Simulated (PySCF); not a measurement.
# C₄H₄ClN₃S: magnetic properties

Aim: compute the magnetic properties of C₄H₄ClN₃S (`C/N=C\c1nsnc1Cl`).

Computed with PySCF 2.14.0 and routines of our own; the level stands in each step. Atoms count from 0.

## 1. The system as given

13 atoms, charge 0, multiplicity 1; geometry from: GFN2-xTB.

## 2. Magnetic properties: GIAO HF/pcSseg-1

Job settings and geometry (Å):

```
{"job": {"kind": "mag", "xc": "HF", "basis": "pcSseg-1", "isotopologues": 0}, "charge": 0, "multiplicity": 1}
C      2.244408     0.168256    -0.031006
N      1.469357    -1.025418    -0.088333
C      0.210903    -1.052468    -0.087778
C     -0.765691     0.031440    -0.020431
N     -0.496871     1.322643    -0.059306
S     -1.864569     2.183812     0.049173
N     -2.876024     0.923329     0.152578
C     -2.176718    -0.184523     0.103016
Cl    -2.939238    -1.695054     0.191218
H      1.673752     1.072669     0.192467
H      2.736902     0.281517    -0.998721
H      3.026507     0.010596     0.713559
H     -0.247106    -2.036313    -0.134163
```

Level: GIAO HF/pcSseg-1 magnetisability, rotational g tensor and spin-rotation constants, non-relativistic, gas phase.

Started as:

```bash
$ OMP_NUM_THREADS=1 python excited_run.py task.json out
```

The driver reads the jobs from task.json and runs them one after another.

The program printed:

```text
final grid: 122792 points
cycle   1  E = -1173.8093271951  dE =  2.768e+00  |g| = 7.551e-01  |ddm| = 3.814e+00
cycle   2  E = -1173.9264966680  dE = -1.172e-01  |g| = 4.965e-01  |ddm| = 1.104e+00
cycle   3  E = -1173.9817320585  dE = -5.524e-02  |g| = 1.187e-01  |ddm| = 5.999e-01
cycle   4  E = -1173.9868182451  dE = -5.086e-03  |g| = 4.465e-02  |ddm| = 1.830e-01
cycle   5  E = -1173.9876285084  dE = -8.103e-04  |g| = 1.214e-02  |ddm| = 8.565e-02
cycle   6  E = -1173.9877491949  dE = -1.207e-04  |g| = 6.401e-03  |ddm| = 3.034e-02
cycle   7  E = -1173.9877820560  dE = -3.286e-05  |g| = 2.314e-03  |ddm| = 1.616e-02
cycle   8  E = -1173.9877885847  dE = -6.529e-06  |g| = 9.983e-04  |ddm| = 7.717e-03
cycle   9  E = -1173.9877894764  dE = -8.916e-07  |g| = 4.080e-04  |ddm| = 3.063e-03
cycle  10  E = -1173.9877896204  dE = -1.440e-07  |g| = 2.530e-04  |ddm| = 1.027e-03
cycle  11  E = -1173.9877896542  dE = -3.383e-08  |g| = 7.655e-05  |ddm| = 5.149e-04
cycle  12  E = -1173.9877896605  dE = -6.319e-09  |g| = 3.108e-05  |ddm| = 2.285e-04
cycle  13  E = -1173.9877896613  dE = -7.778e-10  |g| = 1.449e-05  |ddm| = 6.959e-05
converged SCF energy = -1173.9877896613

Magnetisability tensor (1e-30 J/T^2)
    -1019.26      -49.33      -76.51
      -49.33    -1057.24       -7.60
      -76.51       -7.60    -1993.60
isotropic -1356.70   principal values   -1999.71  -1088.49   -981.90
isotropic susceptibility -81.702 1e-6 cm^3/mol

Inertial axes            a          b          c
rot. const./GHz      1.5588     1.0275     0.6222
chi total           -61.179    -63.549   -120.380
chi diamagnetic    -813.461  -1250.219  -1931.096
chi paramagnetic    752.282   1186.670   1810.717
quadrupole/D A       -5.862      3.639      2.223
g nuclear            0.5101     0.5444     0.5289
g electronic        -0.5509    -0.5728    -0.5293
g total             -0.0408    -0.0284    -0.0004

Spin-rotation constants (kHz, H = +C I.J)
atom  isotope        aa         bb         cc
  1    14N        0.577      0.283      0.004
  4    14N        0.408      0.376      0.023
  6    14N        0.381      0.361      0.025
  8   35Cl        0.428      0.153      0.119
  9     1H       -0.066      0.008     -0.051
 10     1H       -0.080     -0.113      0.002
 11     1H       -0.022     -0.114     -0.017
 12     1H       -0.095      0.083     -0.060
  0    13C*       0.302      0.147      0.098
  2    13C*       0.475      0.524      0.100
  3    13C*       0.745      0.400      0.101
  5    33S*       0.647      0.626      0.242
  7    13C*       0.651      0.420      0.131
* in the singly substituted isotopologue
```

Wall time 25 s (1 thread of Intel Xeon Platinum 8259CL at 2.50GHz, shared host); peak memory 0.83 GiB.

In short:

```tsv
quantity	value
magnetisability	-1357·10⁻³⁰ J/T²
molar susceptibility	-81.7·10⁻⁶ cm³/mol
rotational g (a, b, c)	-0.0408, -0.0284, -0.0004
```

## 3. Magnetic properties: GIAO KT3/def2-SVP, grid 3

Settings changed since step 2:

```diff
@@ -1,2 +1,2 @@
-{"job": {"kind": "mag", "xc": "HF", "basis": "pcSseg-1", "isotopologues": 0}, "charge": 0, "multiplicity": 1}
+{"job": {"kind": "mag", "xc": "KT3", "basis": "def2-SVP", "grid": 3, "scf": {"conv": 1e-07}}, "charge": 0, "multiplicity": 1}
 C      2.244408     0.168256    -0.031006
```

Level: GIAO KT3/def2-SVP magnetisability, rotational g tensor and spin-rotation constants, non-relativistic, gas phase.

The program printed:

```text
final grid: 175176 points
cycle   1  E = -1187.7022271414  dE =  1.553e+00  |g| = 5.606e-01  |ddm| = 4.615e+00
cycle   2  E = -1187.3011523254  dE =  4.011e-01  |g| = 1.304e+00  |ddm| = 2.814e+00
cycle   3  E = -1187.7622797032  dE = -4.611e-01  |g| = 3.126e-01  |ddm| = 2.325e+00
cycle   4  E = -1187.7834327453  dE = -2.115e-02  |g| = 1.243e-01  |ddm| = 4.605e-01
cycle   5  E = -1187.7863011915  dE = -2.868e-03  |g| = 5.661e-02  |ddm| = 1.622e-01
cycle   6  E = -1187.7868998006  dE = -5.986e-04  |g| = 3.246e-02  |ddm| = 8.565e-02
cycle   7  E = -1187.7871487557  dE = -2.490e-04  |g| = 5.757e-03  |ddm| = 3.304e-02
cycle   8  E = -1187.7871573869  dE = -8.631e-06  |g| = 1.138e-03  |ddm| = 7.154e-03
cycle   9  E = -1187.7871574940  dE = -1.071e-07  |g| = 9.097e-04  |ddm| = 2.382e-03
cycle  10  E = -1187.7871577142  dE = -2.202e-07  |g| = 2.819e-04  |ddm| = 1.379e-03
cycle  11  E = -1187.7871577333  dE = -1.914e-08  |g| = 1.065e-04  |ddm| = 4.166e-04
converged SCF energy = -1187.7871577333

Magnetisability tensor (1e-30 J/T^2)
     -959.31      -47.23      -76.59
      -47.23    -1001.91      -12.47
      -76.59      -12.47    -1886.48
isotropic -1282.56   principal values   -1893.06  -1029.38   -925.26
isotropic susceptibility -77.238 1e-6 cm^3/mol

Inertial axes            a          b          c
rot. const./GHz      1.5588     1.0275     0.6222
chi total           -57.555    -60.212   -113.946
chi diamagnetic    -807.986  -1243.842  -1924.452
chi paramagnetic    750.431   1183.630   1810.505
quadrupole/D A       -4.690      3.280      1.410
g nuclear            0.5101     0.5444     0.5289
g electronic        -0.5495    -0.5714    -0.5292
g total             -0.0394    -0.0270    -0.0003

Spin-rotation constants (kHz, H = +C I.J)
atom  isotope        aa         bb         cc
  1    14N        0.506      0.225      0.009
  4    14N        0.316      0.295      0.024
  6    14N        0.299      0.279      0.026
  8   35Cl        0.480      0.181      0.116
  9     1H       -0.058      0.010     -0.048
 10     1H       -0.076     -0.114      0.004
 11     1H       -0.017     -0.115     -0.016
 12     1H       -0.082      0.079     -0.057
  0    13C*       0.307      0.148      0.101
  2    13C*       0.492      0.438      0.104
  3    13C*       0.603      0.383      0.103
  5    33S*       0.591      0.503      0.238
  7    13C*       0.566      0.371      0.149
* in the singly substituted isotopologue
```

It took 52 s on 1 thread of Intel Xeon Platinum 8259CL at 2.50GHz, shared host; peak memory 0.63 GiB.

Key values:

```tsv
quantity	value
magnetisability	-1283·10⁻³⁰ J/T²
molar susceptibility	-77.2·10⁻⁶ cm³/mol
rotational g (a, b, c)	-0.0394, -0.0270, -0.0003
```

## 4. Magnetic properties: GIAO KT1/MINI

Settings changed since step 3:

```diff
@@ -1,2 +1,2 @@
-{"job": {"kind": "mag", "xc": "KT3", "basis": "def2-SVP", "grid": 3, "scf": {"conv": 1e-07}}, "charge": 0, "multiplicity": 1}
+{"job": {"kind": "mag", "xc": "KT1", "basis": "MINI", "scf": {"diis": false, "max_cycle": 53}}, "charge": 0, "multiplicity": 1}
 C      2.244408     0.168256    -0.031006
```

With the program's defaults for keys left out, this is: GIAO KT1/MINI magnetisability, rotational g tensor and spin-rotation constants, non-relativistic, gas phase.

The program printed:

```text
final grid: 122792 points
cycle   1  E = -1178.7146693993  dE =  1.563e+00  |g| = 5.238e-01  |ddm| = 6.498e+00
cycle   2  E = -1178.4538788935  dE =  2.608e-01  |g| = 1.045e+00  |ddm| = 2.893e+00
cycle   3  E = -1177.5722647013  dE =  8.816e-01  |g| = 1.796e+00  |ddm| = 4.665e+00
cycle   4  E = -1167.2476231954  dE =  1.032e+01  |g| = 4.335e+00  |ddm| = 1.068e+01
cycle   5  E = -1118.2857332052  dE =  4.896e+01  |g| = 5.165e+00  |ddm| = 2.550e+01
cycle   6  E = -1118.6358099995  dE = -3.501e-01  |g| = 3.201e+00  |ddm| = 3.119e+01
cycle   7  E = -1111.2877212393  dE =  7.348e+00  |g| = 3.482e+00  |ddm| = 3.219e+01
cycle   8  E = -1112.9636716059  dE = -1.676e+00  |g| = 2.691e+00  |ddm| = 3.255e+01
cycle   9  E = -1111.1438636378  dE =  1.820e+00  |g| = 3.696e+00  |ddm| = 3.252e+01
cycle  10  E = -1112.9273587187  dE = -1.783e+00  |g| = 2.634e+00  |ddm| = 3.251e+01
[... 33 cycles left out ...]
cycle  44  E = -1112.9272343556  dE = -1.781e+00  |g| = 2.634e+00  |ddm| = 3.251e+01
cycle  45  E = -1111.1459954963  dE =  1.781e+00  |g| = 3.698e+00  |ddm| = 3.251e+01
cycle  46  E = -1112.9272343556  dE = -1.781e+00  |g| = 2.634e+00  |ddm| = 3.251e+01
cycle  47  E = -1111.1459954963  dE =  1.781e+00  |g| = 3.698e+00  |ddm| = 3.251e+01
cycle  48  E = -1112.9272343556  dE = -1.781e+00  |g| = 2.634e+00  |ddm| = 3.251e+01
cycle  49  E = -1111.1459954963  dE =  1.781e+00  |g| = 3.698e+00  |ddm| = 3.251e+01
cycle  50  E = -1112.9272343556  dE = -1.781e+00  |g| = 2.634e+00  |ddm| = 3.251e+01
cycle  51  E = -1111.1459954963  dE =  1.781e+00  |g| = 3.698e+00  |ddm| = 3.251e+01
cycle  52  E = -1112.9272343555  dE = -1.781e+00  |g| = 2.634e+00  |ddm| = 3.251e+01
cycle  53  E = -1111.1459954963  dE =  1.781e+00  |g| = 3.698e+00  |ddm| = 3.251e+01
SCF not converged, last energy = -1111.1459954963
```

Wall time 38 s (1 thread of Intel Xeon Platinum 8259CL at 2.50GHz, shared host); peak memory 0.39 GiB.

**What went wrong.** The SCF swings between two densities 1.78 Eh apart: plain iteration without DIIS overshoots. The remedy is to turn DIIS on. Numbers printed on the way are no properties of the molecule.

## 5. The levels compared

```tsv
level	ξ (10⁻³⁰ J/T²)	g(a)	g(b)	gap (eV)	functions	time
GIAO HF/pcSseg-1	-1357	-0.0408	-0.0284	11.10	187	25 s
GIAO KT3/def2-SVP, grid 3	-1283	-0.0394	-0.0270	2.69	154	52 s
```

## 6. Results

```
                                         quantity                               value
       magnetisability (step 2, GIAO HF/pcSseg-1)                    -1357·10⁻³⁰ J/T²
  molar susceptibility (step 2, GIAO HF/pcSseg-1)                  -81.7·10⁻⁶ cm³/mol
rotational g (a, b, c) (step 2, GIAO HF/pcSseg-1)           -0.0408, -0.0284, -0.0004
                  magnetisability over the levels           -1357 to -1283·10⁻³⁰ J/T²
                                             runs  1 failed, 0 ended on unsound input
```

The magnetisability spreads by 5.6 % over 2 levels, from GIAO HF/pcSseg-1 (25 s) to GIAO KT3/def2-SVP, grid 3 (52 s); the runs took 25 s to 52 s. Two levels can agree by chance, so this spread shows no convergence. Vibrational averaging and real surroundings are missing from these values.
